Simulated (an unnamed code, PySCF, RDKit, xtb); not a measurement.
# CHBeGeO+: a search for the lowest isomer, part 2 of 2

Task: start from the formula CHBeGeO+ (charge +1), draw up candidate structures, narrow them down in stages, and characterise the one that lies lowest at 298.15 K.

xtb, the unnamed code and PySCF; isolated molecules.

## (10) c808a at CCSD(T)/def2-TZVPP

input.yaml reads:

```yaml
crystal:
  periodic: [false, false, false]
  atoms:
    - {symbol: C, position_ang: [0.762703, -0.822972, 2.637539]}
    - {symbol: Be, position_ang: [-0.334012, -1.998849, 1.664696]}
    - {symbol: Ge, position_ang: [0.650184, -0.154562, 0.799334]}
    - {symbol: O, position_ang: [0.876934, -2.158971, 2.498101]}
    - {symbol: H, position_ang: [0.902324, -0.437318, 3.650004]}
basis:
  gaussian:
    orbitals: def2-TZVPP
total_charge: 1
magnetization:
  spin_polarized: false
  initial_magnetization: 0
correlation:
  method: ccsd_t
  frozen_orbitals: {Be: 0, H: 0, Ge: 9, O: 1, C: 1}
```

Started as:

```sh
$ dft run input.yaml --threads 2 --pin off --max-ram 4350MiB --events-out events.jsonl --progress --plain --runs-dir runs
```

What it wrote (excerpt; [...] marks lines left out):

```text
Warning: RAYON_NUM_THREADS=2 ignored (pool sized by the plan → 2); use --threads N
Functional definition: HF
  name "HF"
[...]
955 factors; integrals over basis functions are off by at most 9.7e-4 eV
[...]
mean field -59947.75828324 eV, -2203.0394828589 hartree, gradient 2.8e-6 eV, S^2 0.000000; 1 other end points of the search recorded, 0 dependent functions left out; unrestricted orbitals would lower it
11 core orbitals not correlated: weight in the atoms' cores, before any rotation towards them, 1.000 or more for the frozen orbitals, at most 0.000 for the correlated occupied ones
reference -59947.75828324 eV, -2203.0394828589 hartree; 14, 14 occupied and 118, 118 virtual orbitals, 955 factors
second order -18.03674834 eV of doubles, -0.00000000 eV of singles
cycle   1  -17.57253969 eV  change    4.6e-1 eV  update   1.4e-1
[...]
cycle  14  -18.33285982 eV  change   -2.3e-5 eV  update   1.7e-5
perturbative correction -0.89942614 eV, -0.0330533009 hartree
Total energy: -59966.99056920 eV, -2203.7462563319 hartree
```

Run time: 43 s. Hardware: 2 threads of Intel Xeon at 2.50GHz (Skylake/Cascade Lake), shared host; peak memory 0.93 GiB.

For c808a the log finds that unrestricted Hartree-Fock orbitals lie lower, a sign to watch the closed-shell reference there.

## (11) Free energies and the winner

Energies in kcal/mol from c367a; G adds the thermal terms to the CCSD(T)/def2-TZVPP energy.

| label | SMILES | spin | r2SCAN-D4/def2-TZVP | HF/def2-TZVPP | MP2/def2-TZVPP | CCSD(T)/def2-TZVPP | G | share at equilibrium | T1 |
| --- | --- | --- | --- | --- | --- | --- | --- | --- | --- |
| c367a | [Be]1[CH][Ge][O]1 ‡ | singlet | 0.0 | 0.0 | 0.0 | 0.0 | 0.0 | 100.0 % | 0.019 |
| c808a | [O]1[Be]2[Ge][CH]12 ‡ | singlet | 3.5 | 6.2 | 8.3 | 5.8 | 6.3 | < 0.1 % | 0.025 |
| c823a | [BeH][C]1[O][Ge]1 ‡ | singlet | 15.1 | 0.4 | 12.7 | 9.4 | 6.5 | < 0.1 % | 0.019 |

‡ marks the bonded skeleton alone, with all bonds drawn single: no Lewis structure was assigned that passes a check against the bond lengths.

Lowest found: c367a, `[Be]1[CH][Ge][O]1` ‡, a singlet of point group C1. Bond lengths: C1–Be2 1.635 Å, C1–Ge3 1.962 Å, Be2–O4 1.468 Å, Ge3–O4 1.909 Å, C1–H5 1.095 Å. Angles: C1–Be2–O4 72.3°, Be2–C1–Ge3 98.0°, C1–Ge3–O4 56.6°, Be2–O4–Ge3 106.8°, Be2–C1–H5 119.9°, Ge3–C1–H5 117.5°.

```xyz
5

C     0.9031   -0.5064    2.0551
Be   -0.6884   -0.8317    1.8667
Ge    1.1913   -1.5096    3.7158
O    -0.0397   -2.0517    2.3617
H     1.5983   -0.6848    1.2287
```

‡ marks the bonded skeleton alone, with all bonds drawn single: no Lewis structure was assigned that passes a check against the bond lengths.

## (12) Density, orbitals and dipole (PBE0/def2-TZVPD)

input.yaml reads:

```yaml
crystal:
  periodic: [false, false, false]
  atoms:
    - {symbol: C, position_ang: [0.903059, -0.506357, 2.055057]}
    - {symbol: Be, position_ang: [-0.688416, -0.831701, 1.866680]}
    - {symbol: Ge, position_ang: [1.191301, -1.509644, 3.715826]}
    - {symbol: O, position_ang: [-0.039719, -2.051738, 2.361714]}
    - {symbol: H, position_ang: [1.598272, -0.684802, 1.228737]}
basis:
  gaussian: {orbitals: def2-TZVPD}
total_charge: 1
hamiltonian: {xc: {name: PBE0}}
output: {forces: true, orbitals: {seedname: orbitals}}
```

Started as:

```sh
$ dft run input.yaml --threads 2 --pin off --max-ram 4350MiB --events-out events.jsonl --progress --plain --runs-dir runs
```

What it wrote (excerpt; [...] marks lines left out):

```text
Warning: RAYON_NUM_THREADS=2 ignored (pool sized by the plan → 2); use --threads N
Functional definition: PBE0
  name "PBE0"
[...]
992 factors; their error is unknown
[...]
mean field -60000.57302360 eV, -2204.9803887682 hartree, gradient 2.9e-5 eV, S^2 0.000000; 0 other end points of the search recorded, 0 dependent functions left out
[...]
reference -60000.57305994 eV, -2204.9803901037 hartree; 25, 25 occupied and 137, 137 virtual orbitals, 992 factors
Total energy: -60000.57305994 eV, -2204.9803901037 hartree
Atom 0 at     0.903059    -0.506357     2.055057 Å, force    -0.171110    -0.246213     0.015715 eV/Å
Atom 1 at    -0.688416    -0.831701     1.866680 Å, force     0.154368    -0.183960     0.067955 eV/Å
Atom 2 at     1.191301    -1.509644     3.715826 Å, force     0.022805    -0.003939     0.027733 eV/Å
Atom 3 at    -0.039719    -2.051738     2.361714 Å, force     0.001842     0.407798    -0.118130 eV/Å
Atom 4 at     1.598272    -0.684802     1.228737 Å, force    -0.007905     0.026314     0.006726 eV/Å
Dipole moment:    -0.739766     0.492346    -0.530730 e Å
```

Run time: 7.2 s. Hardware: 2 threads of Intel Xeon at 2.50GHz (Skylake/Cascade Lake), shared host.

## (13) Frequencies after a tight-binding relaxation (GFN2-xTB)

start.xyz reads:

```xyz
5
c367a
C      0.903059    -0.506357     2.055057
Be    -0.688416    -0.831701     1.866680
Ge     1.191301    -1.509644     3.715826
O     -0.039719    -2.051738     2.361714
H      1.598272    -0.684802     1.228737
```

Started as:

```sh
$ xtb start.xyz --gfn 2 --ohess tight --chrg 1
```

What it wrote (excerpt; [...] marks lines left out):

```text
* xtb version 6.7.1
[...]
          :  # basis functions                  23          :
[...]
          :  # electrons                        16          :
[...]
          :  Hamiltonian                  GFN2-xTB          :
[...]
          :  net charge                          1          :
          :  unpaired electrons                  0          :
[...]
   *** convergence criteria satisfied after 34 iterations ***
[...]
   *** GEOMETRY OPTIMIZATION CONVERGED AFTER 9 ITERATIONS ***
[...]
   *** convergence criteria satisfied after 3 iterations ***
[...]
         ::                     SUMMARY                     ::
         :::::::::::::::::::::::::::::::::::::::::::::::::::::
         :: total energy              -8.849285554879 Eh    ::
         :: gradient norm              0.000140941134 Eh/a0 ::
         :: HOMO-LUMO gap              2.130146989667 eV    ::
         ::.................................................::
         :: SCC energy                -8.899050117285 Eh    ::
         :: -> isotropic ES            0.047063223607 Eh    ::
         :: -> anisotropic ES         -0.006419044266 Eh    ::
         :: -> anisotropic XC         -0.011485427193 Eh    ::
         :: -> dispersion             -0.002033468930 Eh    ::
         :: repulsion energy           0.049764562406 Eh    ::
         :: add. restraining           0.000000000000 Eh    ::
         :: total charge               1.000000000000 e     ::
         :::::::::::::::::::::::::::::::::::::::::::::::::::::
[...]
         8        2.0000           -0.6264602             -17.0468 (HOMO)
         9                         -0.5481802             -14.9167 (LUMO)
[...]
     #   Z          covCN         q      C6AA      α(0)
     1   6 C        3.458    -0.120    25.374     7.593
     2   4 Be       1.783     0.672    12.395     8.167
     3  32 Ge       1.866     0.589   239.576    32.335
     4   8 O        2.304    -0.323    19.355     5.942
     5   1 H        0.923     0.182     1.195     1.709
[...]
          | TOTAL ENERGY               -8.849285554722 Eh   |
          | TOTAL ENTHALPY             -8.825226064414 Eh   |
          | TOTAL FREE ENERGY          -8.857915225822 Eh   |
          | GRADIENT NORM               0.000140870729 Eh/α |
[...]
```

## (14) Electronic excitations (TD-PBE0/def2-SVPD)

An in-house driver calls PySCF's response routines at TD-PBE0/def2-SVPD; it has no typed input.

What it wrote:

```text
coarse grid: 25336 points
cycle   1  E = -2204.4413471928  dE =  1.089e-01  |g| = 7.915e-01  |ddm| = 3.059e+00
cycle   2  E = -2203.5828828688  dE =  8.585e-01  |g| = 2.100e+00  |ddm| = 2.345e+00
cycle   3  E = -2204.5539469814  dE = -9.711e-01  |g| = 2.615e-01  |ddm| = 1.730e+00
cycle   4  E = -2204.5655533331  dE = -1.161e-02  |g| = 1.218e-01  |ddm| = 3.713e-01
cycle   5  E = -2204.5688067749  dE = -3.253e-03  |g| = 2.735e-02  |ddm| = 1.463e-01
cycle   6  E = -2204.5690084699  dE = -2.017e-04  |g| = 6.839e-03  |ddm| = 3.224e-02
cycle   7  E = -2204.5690216420  dE = -1.317e-05  |g| = 1.417e-03  |ddm| = 9.301e-03
cycle   8  E = -2204.5690223078  dE = -6.658e-07  |g| = 2.661e-04  |ddm| = 2.792e-03
final grid: 51856 points
cycle   9  E = -2204.5690379126  dE = -3.527e-08  |g| = 2.329e-04  |ddm| = 1.271e-03
cycle  10  E = -2204.5690378831  dE =  2.948e-08  |g| = 4.271e-04  |ddm| = 7.253e-04
cycle  11  E = -2204.5690379287  dE = -4.563e-08  |g| = 1.163e-04  |ddm| = 4.362e-04
cycle  12  E = -2204.5690379315  dE = -2.829e-09  |g| = 1.614e-05  |ddm| = 1.234e-04
cycle  13  E = -2204.5690379316  dE = -7.640e-11  |g| = 6.849e-06  |ddm| = 2.752e-05
converged SCF energy = -2204.5690379316

Static polarisability (au): isotropic 47.510, principal 37.124 43.345 62.062

Singlet excitations
state   eV       nm        f      main configurations
  1   3.8717    320.2   0.02337   H->L 0.93
  2   4.2522    291.6   0.03265   H->L+1 0.93
  3   4.7171    262.8   0.02839   H-1->L 0.93
  4   4.7443    261.3   0.00066   H->L+2 0.89
  5   5.1668    240.0   0.01670   H-1->L+1 0.85, H-1->L+2 0.11
  6   5.7147    217.0   0.01613   H-1->L+2 0.72, H-1->L+1 0.09
  7   5.9516    208.3   0.02246   H-2->L 0.90
  8   6.3118    196.4   0.04550   H-2->L+1 0.50, H->L+3 0.36

Triplet excitations (Tamm-Dancoff, eV): 2.9722 3.5647 3.8921
```

The roots found:

```csv
excited state,energy (eV),strength
1,3.872,0.0234
2,4.252,0.0326
3,4.717,0.0284
4,4.744,0.0007
5,5.167,0.0167
6,5.715,0.0161
7,5.952,0.0225
8,6.312,0.0455
```

## (15) NMR shieldings (GIAO PBE0/pcSseg-1)

An in-house driver calls PySCF's response routines at GIAO PBE0/pcSseg-1; it has no typed input.

What it wrote:

```text
coarse grid: 25336 points
cycle   1  E = -2204.5236512435  dE =  6.921e-02  |g| = 1.125e+00  |ddm| = 2.316e+00
cycle   2  E = -2203.4890759714  dE =  1.035e+00  |g| = 2.407e+00  |ddm| = 1.928e+00
cycle   3  E = -2204.6152785061  dE = -1.126e+00  |g| = 5.941e-01  |ddm| = 1.563e+00
cycle   4  E = -2204.6818287775  dE = -6.655e-02  |g| = 1.341e-01  |ddm| = 4.224e-01
cycle   5  E = -2204.6845710676  dE = -2.742e-03  |g| = 5.266e-02  |ddm| = 1.646e-01
cycle   6  E = -2204.6853665419  dE = -7.955e-04  |g| = 1.462e-02  |ddm| = 5.389e-02
cycle   7  E = -2204.6854193899  dE = -5.285e-05  |g| = 3.444e-03  |ddm| = 1.247e-02
cycle   8  E = -2204.6854222068  dE = -2.817e-06  |g| = 7.111e-04  |ddm| = 3.282e-03
final grid: 51856 points
cycle   9  E = -2204.6854503097  dE =  2.810e-07  |g| = 1.468e-03  |ddm| = 1.596e-03
cycle  10  E = -2204.6854477322  dE =  2.577e-06  |g| = 3.829e-03  |ddm| = 3.027e-03
cycle  11  E = -2204.6854507864  dE = -3.054e-06  |g| = 1.441e-04  |ddm| = 2.108e-03
cycle  12  E = -2204.6854507927  dE = -6.308e-09  |g| = 2.220e-05  |ddm| = 1.646e-04
cycle  13  E = -2204.6854507928  dE = -1.337e-10  |g| = 1.071e-05  |ddm| = 2.609e-05
converged SCF energy = -2204.6854507928

GIAO shielding tensors (ppm)
atom      isotropic    diamagn.    paramagn.     s11        s22        s33       span
  0 C       -3.468     251.335    -254.803   -100.113    -42.223    131.933    232.046
  1 Be      90.081     140.469     -50.388     52.901     98.924    118.418     65.517
  2 Ge    1117.774    2753.655   -1635.881   -225.079   1657.538   1920.862   2145.941
  3 O      108.452     398.063    -289.611    -18.881     20.713    323.524    342.405
  4 H       22.565      28.001      -5.436     18.131     24.143     25.422      7.291
```

Isotropic shieldings (absolute, not shifts):

```
atoms  shielding (ppm)
   C1             -3.5
  Be2             90.1
  Ge3           1117.8
   O4            108.5
   H5            22.57
```

## (16) One electron fewer at the same geometry (PBE0/def2-TZVPD)

input.yaml reads:

```yaml
crystal:
  periodic: [false, false, false]
  atoms:
    - symbol: C
      position_ang: [0.903059, -0.506357, 2.055057]
    - symbol: Be
      position_ang: [-0.688416, -0.831701, 1.866680]
    - symbol: Ge
      position_ang: [1.191301, -1.509644, 3.715826]
    - symbol: O
      position_ang: [-0.039719, -2.051738, 2.361714]
    - symbol: H
      position_ang: [1.598272, -0.684802, 1.228737]
basis:
  gaussian: {orbitals: def2-TZVPD}
total_charge: 2
magnetization: {spin_polarized: true, initial_magnetization: 1}
hamiltonian: {xc: pbe0}
```

Started as:

```sh
$ dft run input.yaml --threads 2 --pin off --max-ram 4350MiB --events-out events.jsonl --progress --plain --runs-dir runs
```

What it wrote:

```text
Warning: RAYON_NUM_THREADS=2 ignored (pool sized by the plan → 2); use --threads N
[... 2 set-up lines as earlier in the session ...]
  parameter a = 0.25
  parameter kappa = 0.804
  parameter beta = 0.06672455060314922
  exchange = (1 - a)*pbe_x(kappa = kappa, mu = beta*pi^2/3) + a*exact_x
  correlation = pbe_c(beta = beta)
992 factors; their error is unknown
mean field evaluation 1: about -59927.5587 eV, gradient 1.1e2 eV
mean field evaluation 2: about -59618.2009 eV, gradient 2.1e2 eV
mean field evaluation 4: about -59950.4010 eV, gradient 8.7e1 eV
mean field evaluation 8: about -59984.9993 eV, gradient 8.5e-1 eV
mean field evaluation 16: about -59985.2331 eV, gradient 6.4e-3 eV
mean field evaluation 32: about -59985.0002 eV, gradient 1.2e0 eV
mean field -59985.23313687 eV, -2204.4166583286 hartree, gradient 2.7e-5 eV, S^2 0.764197; 2 other end points of the search recorded, 0 dependent functions left out
reference -59985.23317460 eV, -2204.4166597150 hartree; 25, 24 occupied and 137, 138 virtual orbitals, 992 factors
Total energy: -59985.23317460 eV, -2204.4166597150 hartree
```

Run time: 14 s. Hardware: 2 threads of Intel Xeon at 2.50GHz (Skylake/Cascade Lake), shared host.

Difference from the parent: 15.34 eV.

## (17) One electron more at the same geometry (PBE0/def2-TZVPD)

input.yaml reads:

```yaml
crystal:
  periodic: [false, false, false]
  atoms:
    - {symbol: C, position_ang: [0.903059, -0.506357, 2.055057]}
    - {symbol: Be, position_ang: [-0.688416, -0.831701, 1.866680]}
    - {symbol: Ge, position_ang: [1.191301, -1.509644, 3.715826]}
    - {symbol: O, position_ang: [-0.039719, -2.051738, 2.361714]}
    - {symbol: H, position_ang: [1.598272, -0.684802, 1.228737]}
basis:
  gaussian: {orbitals: def2-TZVPD}
magnetization: {spin_polarized: true, initial_magnetization: 1}
hamiltonian: {xc: pbe0}
scf: {lower_state_search: off}
```

Started as:

```sh
$ dft run input.yaml --threads 2 --pin off --max-ram 4350MiB --events-out events.jsonl --progress --plain --runs-dir runs
```

What it wrote (excerpt; [...] marks lines left out):

```text
Warning: RAYON_NUM_THREADS=2 ignored (pool sized by the plan → 2); use --threads N
[... 2 set-up lines as earlier in the session ...]
[...]
992 factors; their error is unknown
[...]
mean field -60006.91351520 eV, -2205.2133975367 hartree, gradient 3.6e-6 eV, S^2 0.761854; 0 other end points of the search recorded, 0 dependent functions left out
reference -60006.91355439 eV, -2205.2133989770 hartree; 26, 25 occupied and 136, 137 virtual orbitals, 992 factors
Total energy: -60006.91355439 eV, -2205.2133989770 hartree
Checks for a lower state left out: stability, starts, cluster_reference, orbital_swaps, neighbouring_geometries, increment
```

Run time: 7.8 s. Hardware: 2 threads of Intel Xeon at 2.50GHz (Skylake/Cascade Lake), shared host.

Parent less the species with the added electron: 6.34 eV.

## (18) The triplet at the same geometry (PBE0/def2-TZVPD)

input.yaml reads:

```yaml
basis:
  gaussian: {orbitals: def2-TZVPD}
crystal:
  periodic: [false, false, false]
  atoms:
    - {symbol: C, position_ang: [0.903059, -0.506357, 2.055057]}
    - {symbol: Be, position_ang: [-0.688416, -0.831701, 1.866680]}
    - {symbol: Ge, position_ang: [1.191301, -1.509644, 3.715826]}
    - {symbol: O, position_ang: [-0.039719, -2.051738, 2.361714]}
    - {symbol: H, position_ang: [1.598272, -0.684802, 1.228737]}
total_charge: 1
magnetization: {spin_polarized: true, initial_magnetization: 2}
hamiltonian: {xc: {name: PBE0}}
```

Started as:

```sh
$ dft run input.yaml --threads 2 --pin off --max-ram 4350MiB --events-out events.jsonl --progress --plain --runs-dir runs
```

What it wrote (excerpt; [...] marks lines left out):

```text
Warning: RAYON_NUM_THREADS=2 ignored (pool sized by the plan → 2); use --threads N
[... 7 set-up lines as earlier in the session ...]
992 factors; their error is unknown
mean field evaluation 1: about -59963.9132 eV, gradient 8.6e1 eV
mean field evaluation 2: about -59710.8180 eV, gradient 1.8e2 eV
mean field evaluation 4: about -59966.3069 eV, gradient 8.0e1 eV
mean field evaluation 8: about -59997.3561 eV, gradient 1.1e0 eV
mean field evaluation 16: about -59997.6041 eV, gradient 3.5e-2 eV
mean field evaluation 32: about -59997.6042 eV, gradient 5.9e-5 eV
mean field -59997.60423354 eV, -2204.8712877458 hartree, gradient 2.1e-5 eV, S^2 2.012993; 4 other end points of the search recorded, 0 dependent functions left out
reference -59997.60427427 eV, -2204.8712892428 hartree; 26, 24 occupied and 136, 138 virtual orbitals, 992 factors
Total energy: -59997.60427427 eV, -2204.8712892428 hartree
```

Wall time 18 s (2 threads of Intel Xeon at 2.50GHz (Skylake/Cascade Lake), shared host).

It lies 2.97 eV above the singlet.

## (19) Stability of the closed-shell solution (PBE0/def2-SVP)

input.xyz reads:

```xyz
5
CHBeGeO
C      0.903059    -0.506357     2.055057
Be    -0.688416    -0.831701     1.866680
Ge     1.191301    -1.509644     3.715826
O     -0.039719    -2.051738     2.361714
H      1.598272    -0.684802     1.228737
```

run.py reads:

```python
# [Be]1[CH]=[Ge+][O]1
from pyscf import gto, dft

molecule = gto.Mole()
molecule.atom = 'input.xyz'
molecule.max_memory = 3100
molecule.basis = 'def2-svp'
molecule.verbose = 3
molecule.charge = 1
molecule.build()

myscf = dft.RKS(molecule, xc='pbe0')
myscf = myscf.density_fit(auxbasis='def2-universal-jkfit')
myscf.max_cycle = 100
myscf.grids.level = 3
myscf.kernel()
if not myscf.converged:
    myscf = myscf.newton().run(myscf.mo_coeff, myscf.mo_occ)

energy = myscf.e_tot
print('E = %.10f Eh' % energy)
mo_i, mo_e, stable_i, stable_e = myscf.stability(internal=True, external=True, return_status=True)
print('stable: internal', stable_i, 'external', stable_e)
```

Started as:

```sh
$ OMP_NUM_THREADS=2 python run.py
```

What it wrote:

```text
converged SCF energy = -2204.55408046554
E = -2204.5540804655 Eh
<class 'pyscf.df.df_jk.DFRKS'> wavefunction is stable in the internal stability analysis
<class 'pyscf.df.df_jk.DFRKS'> wavefunction is stable in the real -> complex stability analysis
<class 'pyscf.df.df_jk.DFRKS'> wavefunction is stable in the RHF/RKS -> UHF/UKS stability analysis
stable: internal True external True
```

## (20) Results

This closing draws on all 2 parts.

| quantity | value |
| --- | --- |
| lowest structure found | [Be]1[CH][Ge][O]1 ‡, singlet, C1 |
| next finalist | [O]1[Be]2[Ge][CH]12 ‡, singlet, 6.3 kcal/mol higher in G |
| share at equilibrium, among the finalists | 100.0 % |
| funnel | 42 starts, 25 minima at GFN2-xTB, 15 screening runs, 6 relaxed, 3 ranked |
| harmonic wavenumbers, lowest and highest (r2SCAN-D4/def2-TZVP) | 292 and 3101 cm⁻¹ |
| rotational constants, same geometry | 0.5515, 0.1611, 0.1355 cm⁻¹ |
| HOMO energy (PBE0/def2-TZVPD) | -13.08 eV |
| LUMO energy (PBE0/def2-TZVPD) | -7.96 eV |
| HOMO–LUMO gap (PBE0/def2-TZVPD) | 5.12 eV |
| lowest excitation (TD-PBE0/def2-SVPD) | 3.87 eV (f = 0.023) |
| strongest of the states computed, same level | 6.31 eV (f = 0.045) |
| lowest triplet excitation, same level, Tamm-Dancoff | 2.97 eV |
| vertical ionisation energy | 15.34 eV |
| vertical recombination energy (electron added) | 6.34 eV |
| vertical triplet less singlet | +2.97 eV |

What this shows: The lowest structure found is `[Be]1[CH][Ge][O]1` ‡. Among the finalists first place is clear (6.3 kcal/mol); structures outside the list aren't covered. r2SCAN-D4/def2-TZVP, HF/def2-TZVPP and MP2/def2-TZVPP already put its bonding pattern lowest among the structures in one piece. A large T1 diagnostic among the finalists warns that one reference determinant may not suffice. It concerns: the finalist [O]1[Be]2[Ge][CH]12 ‡ (singlet). Lowest found is not proven lowest: the search is finite, and each finalist counts with one conformer.

‡ marks the bonded skeleton alone, with all bonds drawn single: no Lewis structure was assigned that passes a check against the bond lengths.
